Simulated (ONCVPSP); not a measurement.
# Ge: generating and testing an ONCV potential

Do these settings give a usable potential? It is generated, then checked for transferability, scattering, ghosts and hardness.

Program: ONCVPSP 4.0.1.1 (patched build). Reference atom: PBE, scalar-relativistic, spherical and spin-unpolarised. All values are calculated.

### Step 1. The atom and the settings

Typed settings, in words:

| Property | Result |
| --- | --- |
| element | germanium (Ge, Z = 32) |
| type | optimised norm-conserving Vanderbilt (ONCV) |
| frozen core | [Ar] |
| valence charge | 14 |
| reference configuration | 3d10 4s2 4p2 |
| partial waves | 4s: rc 1.75 bohr, ncon 4, nbas 8, qcut 3.7 1/bohr, 3 projectors, debl 0.9 Ha; 4p: rc 1.65 bohr, ncon 3, nbas 7, qcut 5.4 1/bohr, 1 projector; 3d: rc 0.80 bohr, ncon 4, nbas 9, qcut 18.3 1/bohr, 2 projectors, debl 1.5 Ha |
| local potential | polynomial inside 0.55 bohr (lpopt 5, dvloc0 1 Ha) |
| core correction | polynomial model core, fcfact 0.5 |

The outer shells as boxes (Hund's rule for the drawing; the calculation is spin-unpolarised):

```
[Ar] core
3d [↑↓][↑↓][↑↓][↑↓][↑↓]
4s [↑↓]
4p [↑ ][↑ ][  ]
```

### Step 2. Generating the potential

Ge.dat

```
# ATOM AND REFERENCE CONFIGURATION
# atsym  z   nc   nv     iexc    psfile
  Ge 32.00    5    3        4      upf
#
#   n    l    f
    1    0    2.00
    2    0    2.00
    2    1    6.00
    3    0    2.00
    3    1    6.00
    3    2   10.00
    4    0    2.00
    4    1    2.00
#
# PSEUDOPOTENTIAL AND OPTIMIZATION
# lmax
    2
#
#   l,   rc,      ep,       ncon, nbas, qcut
    0    1.75    0.00    4    8    3.70
    1    1.65    0.00    3    7    5.40
    2    0.80    0.00    4    9   18.30
#
# LOCAL POTENTIAL
# lloc, lpopt,  rc(5),   dvloc0
    4    5    0.55    1.00
#
# VANDERBILT-KLEINMAN-BYLANDER PROJECTORs
# l, nproj, debl
    0    3    0.90
    1    1    1.40
    2    2    1.50
#
# MODEL CORE CHARGE
# icmod, fcfact, rcfact
    1    0.50    0.00
#
# LOG DERIVATIVE ANALYSIS
# epsh1, epsh2, depsh
   -3.00    5.00    0.02
#
# OUTPUT GRID
# rlmax, drl
    6.00    0.01
#
# TEST CONFIGURATIONS
# ncnf
    4
# nvcnf
#   n    l    f
    3
    3    2   10.00
    4    0    2.00
    4    1    1.00
#
    3
    3    2   10.00
    4    0    2.00
    4    1    0.00
#
    3
    3    2   10.00
    4    0    1.00
    4    1    0.00
#
    3
    3    2   10.00
    4    0    2.00
    4    1    1.50
#
```

On the command line:

```console
$ oncvpsp.x < Ge.dat > Ge.out
```

Output in Ge.out (without the consistency checks and plot data):

```text
ONCVPSP  (Optimized Norm-Conservinng Vanderbilt PSeudopotential)
scalar-relativistic version 4.0.1.1, modified

#   n    l    f        energy (Ha)
    1    0    2.00    -4.0281571E+02
    2    0    2.00    -5.0412488E+01
    2    1    6.00    -4.4051811E+01
    3    0    2.00    -6.1919266E+00
    3    1    6.00    -4.2489733E+00
    3    2   10.00    -1.0771536E+00
    4    0    2.00    -4.3112376E-01
    4    1    2.00    -1.4315416E-01

Reference configufation results
  iterations    25
  all-electron total energy (Ha)   -2.09883316D+03

Begin loop to  construct optimized pseudo wave functions
and semi-local pseudopoentials for all angular momenta

   Wellstate for l =  0  n =  5
     eigenvalue =   0.4689
     asymptotic potential =   0.9689
     half-point radius =  4.3325

   Wellstate for l =  0  n =  6
     eigenvalue =   1.3689
     asymptotic potential =   1.8689
     half-point radius =  4.6454

Calculating optimized projector #   1

 for l=   0

    Fraction of norm inside rc  0.363316
    Optimizing pswf for qcut=   3.70 a_B^-1,  ecut=   6.84 Ha
    Residual kinetic energy error=  2.79D-03 Ha

    Energy error per electron        Cutoff
         Ha          eV             Ha
         0.01000     0.27211        5.22
         0.00100     0.02721       13.06
         0.00010     0.00272       49.63
         0.00001     0.00027       58.92

Calculating optimized projector #   2

 for l=   0

    Fraction of norm inside rc  0.153643
    Optimizing pswf for qcut=   3.70 a_B^-1,  ecut=   6.84 Ha
    Residual kinetic energy error=  2.98D-03 Ha

    Energy error per electron        Cutoff
         Ha          eV             Ha
         0.01000     0.27211        5.38
         0.00100     0.02721        9.44
         0.00010     0.00272       42.75
         0.00001     0.00027       75.89

Calculating optimized projector #   3

 for l=   0

    Fraction of norm inside rc  0.098317
    Optimizing pswf for qcut=   3.70 a_B^-1,  ecut=   6.84 Ha
    Residual kinetic energy error=  5.28D-03 Ha

    Energy error per electron        Cutoff
         Ha          eV             Ha
         0.01000     0.27211        6.11
         0.00100     0.02721       13.57
         0.00010     0.00272       32.53
         0.00001     0.00027       64.15

Calculating optimized projector #   1

 for l=   1

    Fraction of norm inside rc  0.130195
    Optimizing pswf for qcut=   5.40 a_B^-1,  ecut=  14.56 Ha
    Residual kinetic energy error=  4.67D-06 Ha

    Energy error per electron        Cutoff
         Ha          eV             Ha
         0.01000     0.27211        1.91
         0.00100     0.02721        7.31
         0.00010     0.00272       10.44
         0.00001     0.00027       13.47

   Wellstate for l =  2  n =  4
     eigenvalue =   0.4228
     asymptotic potential =   0.9228
     half-point radius =  4.4124

Calculating optimized projector #   1

 for l=   2

    Fraction of norm inside rc  0.654873
    Optimizing pswf for qcut=  18.29 a_B^-1,  ecut= 167.25 Ha
    Residual kinetic energy error=  2.54D-05 Ha

    Energy error per electron        Cutoff
         Ha          eV             Ha
         0.01000     0.27211      120.39
         0.00100     0.02721      140.79
         0.00010     0.00272      156.53
         0.00001     0.00027      268.81

Calculating optimized projector #   2

 for l=   2

    Fraction of norm inside rc  0.030631
    Optimizing pswf for qcut=  18.29 a_B^-1,  ecut= 167.25 Ha
    Residual kinetic energy error=  2.38D-06 Ha

    Energy error per electron        Cutoff
         Ha          eV             Ha
         0.01000     0.27211       90.88
         0.00100     0.02721      119.57
         0.00010     0.00272      141.02
         0.00001     0.00027      157.42

Construct Vanderbilt / Kleinmman-Bylander projectors

B matrix Hermiticity error, ll=   0
   1   2    4.9483E-05
   1   3   -9.4830E-05
   2   3    3.7275E-05

  Orthonormal projector coefficients -9.6013E+02  1.4129E+01  1.1379E+00

B matrix Hermiticity error, ll=   2
   1   2    1.6930E-04

  Orthonormal projector coefficients -1.4734E+01 -4.7821E+00

Model core correction analysis
  based on d2Exc/dn_idn_j

d2excae - all-electron derivatives

   -3.324593D-02   -4.820026D-03   -1.869033D-03
   -5.513465D-03   -1.103777D-02   -4.332231D-03
   -2.378888D-03   -5.287345D-03   -2.138353D-03

d2excps - pseudofunction derivatives with no core correction

   -5.363121D-02   -5.368099D-03   -1.827360D-03
   -6.104984D-03   -1.225856D-02   -4.918782D-03
   -2.369337D-03   -5.934911D-03   -2.419332D-03

rms 2nd derivative error    6.819453E-03

Polynomial model core charge

d2excps - pseudofunction derivatives with core correction

   -3.894406D-02   -4.557211D-03   -1.605233D-03
   -5.250440D-03   -1.093342D-02   -4.383828D-03
   -2.114990D-03   -5.339003D-03   -2.171048D-03

rms 2nd derivative error    1.907978E-03

Pseudoatom total energy  -93.812220

Diagnostic tests using Vanderbilt-Kleinman-Bylander pseudopotentials
  1 or more projectors used as specified by nproj input data

   l    rcore       rmatch      e in        delta e   norm test  slope test

   0   1.7550704   1.8083582  -0.4311238  -0.0000022   1.0000346   1.0000792
   0   1.7550704   1.8083582   0.4688763   0.0000021   1.0001369   1.0001369
   0   1.7550704   1.8083582   1.3688763   0.0000012   1.0002000   1.0002000

   1   1.6531594   1.7033529  -0.1431542  -0.0000089   0.9999671   1.0000915

   2   0.8016025   0.8259409  -1.0771536  -0.0000312   1.0002313   1.0002457
   2   0.8016025   0.8259409   0.4228464  -0.0000437   1.0004527   1.0004527

 Testing for bound ghosts
   n   l    E NL Schr. Eq   E Basis Diag.   E Cutoff

       0                     -920.993373    112.66  WARNING - GHOST(-)
       0                       -6.531752    112.66  WARNING - GHOST(-)
   1   0       -0.431126       -0.425996    112.66

       1                       -5.639891     55.56  WARNING - GHOST(-)
   2   1       -0.143163       -0.102123     55.56

   3   2       -1.077185       -1.061460    689.40

 Testing for highly-localized positive-energy ghosts
       l    <radius>/rc     E Basis Diag.   E Cutoff

       0        0.997174        6.957867    112.66  WARNING - GHOST(+)

Test configuration 0

   n   l     f        eae           eps        diff
   1   0  2.0000 -402.81570560
   2   0  2.0000  -50.41248757
   2   1  6.0000  -44.05181077
   3   0  2.0000   -6.19192659
   3   1  6.0000   -4.24897334
   3   2 10.0000   -1.07715362   -1.07718486   -3.12D-05
   4   0  2.0000   -0.43112376   -0.43112598   -2.22D-06
   4   1  2.0000   -0.14315416   -0.14316309   -8.92D-06

    Total energies and differences
      AE_ref= -2.09883316D+03  AE_tst= -2.09883316D+03  dif=  0.00D+00
      PS_ref= -9.38122196D+01  PS_tst= -9.38122196D+01  dif=  8.53D-14
      PSP excitation error= -8.53D-14

Test configuration 1

   n   l     f        eae           eps        diff
   1   0  2.0000 -403.15060002
   2   0  2.0000  -50.74465659
   2   1  6.0000  -44.38432619
   3   0  2.0000   -6.52362329
   3   1  6.0000   -4.58069972
   3   2 10.0000   -1.40818962   -1.40605269    2.14D-03
   4   0  2.0000   -0.72980429   -0.72978998    1.43D-05
   4   1  1.0000   -0.41315242   -0.41319957   -4.72D-05

    Total energies and differences
      AE_ref= -2.09883316D+03  AE_tst= -2.09855959D+03  dif=  2.74D-01
      PS_ref= -9.38122196D+01  PS_tst= -9.35385976D+01  dif=  2.74D-01
      PSP excitation error= -5.19D-05

Test configuration 2

   n   l     f        eae           eps        diff
   1   0  2.0000 -403.55957955
   2   0  2.0000  -51.14734444
   2   1  6.0000  -44.78776752
   3   0  2.0000   -6.92516083
   3   1  6.0000   -4.98220147
   3   2 10.0000   -1.80786425   -1.80198043    5.88D-03
   4   0  2.0000   -1.07491036   -1.07520306   -2.93D-04

    Total energies and differences
      AE_ref= -2.09883316D+03  AE_tst= -2.09799220D+03  dif=  8.41D-01
      PS_ref= -9.38122196D+01  PS_tst= -9.29709425D+01  dif=  8.41D-01
      PSP excitation error= -3.24D-04

Test configuration 3

   n   l     f        eae           eps        diff
   1   0  2.0000 -404.08879965
   2   0  2.0000  -51.66384468
   2   1  6.0000  -45.30535013
   3   0  2.0000   -7.44173834
   3   1  6.0000   -5.49827965
   3   2 10.0000   -2.31871468   -2.30901023    9.70D-03
   4   0  1.0000   -1.48670540   -1.48802623   -1.32D-03

    Total energies and differences
      AE_ref= -2.09883316D+03  AE_tst= -2.09671363D+03  dif=  2.12D+00
      PS_ref= -9.38122196D+01  PS_tst= -9.16914849D+01  dif=  2.12D+00
      PSP excitation error= -1.21D-03

Test configuration 4

   n   l     f        eae           eps        diff
   1   0  2.0000 -402.97252862
   2   0  2.0000  -50.56834206
   2   1  6.0000  -44.20779277
   3   0  2.0000   -6.34761581
   3   1  6.0000   -4.40468137
   3   2 10.0000   -1.23263510   -1.23179768    8.37D-04
   4   0  2.0000   -0.57328375   -0.57326148    2.23D-05
   4   1  1.5000   -0.27134665   -0.27135675   -1.01D-05

    Total energies and differences
      AE_ref= -2.09883316D+03  AE_tst= -2.09873018D+03  dif=  1.03D-01
      PS_ref= -9.38122196D+01  PS_tst= -9.37092305D+01  dif=  1.03D-01
      PSP excitation error= -1.73D-05
```

Run time: 5.8 s. Hardware: 1 thread of Neoverse-N1, shared host.

All-electron and pseudo partial waves u(r) = r·R(r), from the program's wave files:

```
r (bohr)    4s AE   4s PS    4p AE   4p PS
   0.088   0.1168  0.0164   0.1403  0.0017
   0.175   0.1838  0.0333   0.0869  0.0068
   0.262  -0.0358  0.0522  -0.0669  0.0155
   0.350  -0.2471  0.0754  -0.1899  0.0284
   0.438  -0.3419  0.1049  -0.2435  0.0456
   0.525  -0.3264  0.1414  -0.2361  0.0671
   0.612  -0.2381  0.1849  -0.1880  0.0931
   0.700  -0.1095  0.2346  -0.1155  0.1240
   0.788   0.0329  0.2881  -0.0321  0.1593
   0.875   0.1713  0.3434   0.0529  0.1979
   0.962   0.2986  0.4008   0.1352  0.2394
   1.050   0.4114  0.4609   0.2130  0.2835
   1.138   0.5065  0.5223   0.2836  0.3283
   1.225   0.5831  0.5821   0.3458  0.3720
   1.312   0.6436  0.6374   0.4004  0.4141
   1.400   0.6898  0.6846   0.4481  0.4539
   1.487   0.7223  0.7198   0.4883  0.4900
   1.575   0.7437  0.7430   0.5224  0.5226
   1.662   0.7552  0.7551   0.5501  0.5502
   1.750   0.7583  0.7582   0.5727  0.5727
   1.838   0.7543  0.7543   0.5903  0.5903
   1.925   0.7446  0.7446   0.6032  0.6033
   2.012   0.7302  0.7302   0.6122  0.6122
   2.100   0.7118  0.7118   0.6177  0.6177
   2.188   0.6904  0.6904   0.6200  0.6200
   2.275   0.6670  0.6669   0.6195  0.6195
```

Densities times 4π (e/bohr³); a dash where the program caps the true core:

```
r (bohr)  pseudo valence  true core  model core
   0.088           2.142          –       49.78
   0.262           60.63      295.5       47.79
   0.438           76.46      72.56       39.63
   0.612           34.91      37.73       26.19
   0.788           15.17      14.07       12.78
   0.962           7.121       4.64        4.63
   1.138           3.591      1.437       1.437
   1.312            2.07     0.4438      0.4438
   1.487           1.349     0.1361      0.1361
   1.662          0.9529    0.04187     0.04187
   1.838          0.7007    0.01292     0.01292
   2.012          0.5278   0.004072    0.004072
   2.188          0.3997   0.001277    0.001277
```

### Step 3. The configuration tests of the same run

Excitation and ionisation energies from 3d10 4s2 4p2, with the error of the potential.

```tsv
valence configuration	charge	ΔE all-electron (eV)	error AE − PS (meV)
3d10 4s2 4p1	+1	7.444	-1.4
3d10 4s2 4p0	+2	22.883	-8.8
3d10 4s1 4p0	+3	57.675	-33
3d10 4s2 4p1.5	+0.5	2.802	-0.5
```

### Step 4. Scattering by logarithmic derivatives

Taken from the files of the generation run. The phase is arctan(r·R′/R) of the radial function R, unwrapped, with energies in Ha. A pole is an energy at which the radial function vanishes at the test radius. The pseudo phase is shifted by a multiple of π to meet the all-electron one at the reference energy. Levels narrower than the energy grid can be missing from the poles. The last column is the largest difference on the grid between −0.5 and +0.5 Ha.

```tsv
channel	radius (bohr)	reference (Ha)	poles AE	poles PS	window around the reference with phases within 0.05 rad (Ha)	largest difference near zero (rad)
s	1.78	-0.43	1.92	1.92	below 4.9	0.000
p	1.67	-0.14	3.46	2.88	below 2.8	0.006
d	0.81	-1.08	2.46	2.46	the whole range	0.000
```

Phases (rad) along the scan:

```csv
E (Ha),p AE,p PS,d AE,d PS
-2.98,1.239,1.214,-0.242,-0.242
-2.54,1.189,1.169,-0.490,-0.490
-2.10,1.123,1.105,-0.712,-0.712
-1.66,1.028,1.012,-0.895,-0.895
-1.22,0.876,0.864,-1.040,-1.040
-0.78,0.609,0.600,-1.156,-1.156
-0.34,0.127,0.125,-1.248,-1.248
0.10,-0.491,-0.494,-1.323,-1.323
0.54,-0.927,-0.937,-1.385,-1.385
0.98,-1.166,-1.183,-1.437,-1.437
1.42,-1.304,-1.328,-1.482,-1.482
1.86,-1.394,-1.423,-1.523,-1.523
2.30,-1.458,-1.494,-1.559,-1.559
2.74,-1.507,-1.554,-1.592,-1.592
3.18,-1.547,-1.609,-1.623,-1.623
3.62,-1.583,-1.669,-1.653,-1.653
4.06,-1.618,-1.744,-1.681,-1.681
4.50,-1.652,-1.857,-1.710,-1.710
4.94,-1.690,-2.084,-1.738,-1.738
```

### Step 5. Convergence and ghost test

From the same output: the cutoffs (Ha) at which the residual kinetic energy of the hardest occupied pseudo-wave falls to 1 and 0.1 mHa per electron are 141 Ha and 157 Ha.

The program's own ghost test: GHOST(-) flagged for s at -25061.5 eV, s at -177.7 eV, p at -153.5 eV; GHOST(+) flagged for s at 189.3 eV.

Cutoff (Ha) at which the first wave of each channel reaches a given error (Ha per electron):

```
  error     s     p      d
1.0e-02   5.2   1.9  120.4
3.2e-03   6.8   4.6  131.7
1.0e-03  13.1   7.3  140.8
3.2e-04  30.6   9.1  149.4
1.0e-04  49.6  10.4  156.5
3.2e-05  55.0  11.7  166.5
1.0e-05  58.9  13.5  268.8
```

### Step 6. What came out

| quantity | value |
| --- | --- |
| cutoffs for 1 and 0.1 mHa per electron, occupied waves | 141 Ha and 157 Ha |
| bound ghosts | s at -25061.51 eV, s at -177.74 eV, p at -153.47 eV |
| GHOST(+) flags | s at 189 eV |
| largest test error (AE − PS) | -33 meV, for 3d10 4s1 4p0 |
| largest phase difference near zero energy, channels read | 0.006 rad |
| rms error of d²Exc/dn², without and with the model core | 6.82 and 1.91 mHa |

What this shows: It has a bound ghost (s, p), a state that the atom doesn't have, and that rules the file out. Close by lies the frozen 3s level (-168.5 eV). By total energies transferability is fair: the largest error is 33 meV on 57.7 eV, for 3d10 4s1 4p0. That test lies far up in energy; among those under 40 eV, nearer to bonding, the largest error is 8.8 meV. By its cutoff, 141 Ha for the looser tolerance, it is very hard. At the looser tolerance the 3d wave is the slowest; 4s needs 13 Ha. Near zero energy the phases of the channels with partial waves agree within 0.006 rad. The program also flags highly localised states, GHOST(+) (s).
